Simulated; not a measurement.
**Sc2Si2Se: a trial structure relaxed**

Aim: relax a trial structure of Sc2Si2Se and see where it ends.

Computed with an electronic-structure code (DFT PBE, scalar-relativistic, plane waves, PAW, unless a step's input says otherwise).

3 further runs of the same task are left out: 2 that didn't finish, 1 set aside as unsound or not needed.

**1. Starting point**

It takes space group R-3m (No. 166, trigonal). The conventional cell has a = 5.362 Å, b = 5.362 Å, c = 13.742 Å, α = 90.00°, β = 90.00°, γ = 120.00°. Sc (site symmetry 3m) has 1 Si at 2.12 Å as nearest neighbours. Si (site symmetry 3m) has 1 Sc at 2.12 Å as nearest neighbours. Se (site symmetry -3m) is surrounded by 6 Sc at 3.20 Å and 2 Si at 3.26 Å.

Structure file:

```
CELL_PARAMETERS angstrom
2.68101 1.54788 4.58061
-2.68101 1.54788 4.58061
0.00000 -3.09577 4.58061
ATOMIC_POSITIONS crystal
Sc 0.39157 0.39157 0.39157
Sc 0.60843 0.60843 0.60843
Si 0.23749 0.23749 0.23749
Si 0.76251 0.76251 0.76251
Se 0.00000 0.00000 0.00000
```

Recipe of the guess: random cell by space group and Wyckoff sites (R-3m, No. 166). Its size is a rough estimate.

**2. A first look at the guess**

The input, input.yaml:

```yaml
crystal:
  lattice:
    - [2.68101496, 1.54788471, 4.58060862]
    - [-2.68101496, 1.54788471, 4.58060862]
    - [0.0, -3.09576942, 4.58060862]
  atoms:
    - { symbol: Sc, position: [0.39156892, 0.39156892, 0.39156892] }
    - { symbol: Sc, position: [0.60843108, 0.60843108, 0.60843108] }
    - { symbol: Si, position: [0.23748504, 0.23748504, 0.23748504] }
    - { symbol: Si, position: [0.76251496, 0.76251496, 0.76251496] }
    - { symbol: Se, position: [0.0, 0.0, 0.0] }
basis:
  ecutwfc: 420
kpoints:
  mp_grid: { grid: [6, 6, 6] }
hamiltonian:
  xc: pbe
scf:
  occupations: { method: gaussian, width: 0.1 }
  lower_state_search: "off"
output:
  forces: true
  stress: true
  eigenvalues: true
```

Started as:

```console
$ dft run input.yaml --threads 1 --pin off --max-ram 2560MiB --backend cpu --events-out ev --progress --plain --runs-dir out
```

Standard output (excerpt; [...] marks lines left out):

```text
Warning: RAYON_NUM_THREADS=1 ignored (pool sized by the plan → 1); use --threads N
[...]
Pseudopotentials: kind: paw
Pseudopotential: Sc, paw, valence charge 11, recommended cutoff 420 eV (normal), Sc.paw
Pseudopotential: Si, paw, valence charge 4, recommended cutoff 420 eV (normal), Si.paw
Pseudopotential: Se, paw, valence charge 16, recommended cutoff 420 eV (normal), Se.paw
Functional definition: PBE
[...]
Crystal: 5 atoms, lattice volume = 114.054 Å³
Basis set: ecut = 420 eV, 2193 PW (Γ), exchange–correlation on 80×80×80 points (8 copies of the dense FFT grid, shifted against one another)
Bands: 28, of which v1, the nominal top of the filled ones, is band 23 counted from 1 (22 counted from 0)
[...]
SCF converged after 7 iterations
Free energy (F): -11009.272054 eV
[...]
E sigma→0 (E₀):  -11009.256207 eV
Entropy (-TS):   -0.031694 eV (-6.339 meV/atom)
Fermi energy:    7.725922 eV
[...]
--- Forces (eV/Å), atoms counted from 1 ---
  atom   1  Sc    -0.00000000    -0.00000000     5.37382556
  atom   2  Sc     0.00000000     0.00000000    -5.37382556
  atom   3  Si     0.00000000     0.00000000    -6.91872965
  atom   4  Si    -0.00000000    -0.00000000     6.91872965
  atom   5  Se    -0.00000000    -0.00000000     0.00000000
[...]
--- Stress (GPa, compression-positive) ---
      -10.762330      -0.000000       0.000000
       -0.000000     -10.762330      -0.000000
       -0.000000      -0.000000      30.099042
  P = ⅓ Tr σ = 2.8581 GPa (28.581 kbar)
--- Band table (eV; the first three rows and the last of 32) ---
[...]
```

Wall time 6.8 s (1 thread of Arm Neoverse V1, shared host); peak memory 0.42 GiB.

The probe gives pressure 2.9 GPa, largest force 6.92 eV/Å, gap on this mesh none (metal). A cheap, loose relaxation comes first.

(Part 1 of 3 ends here.)
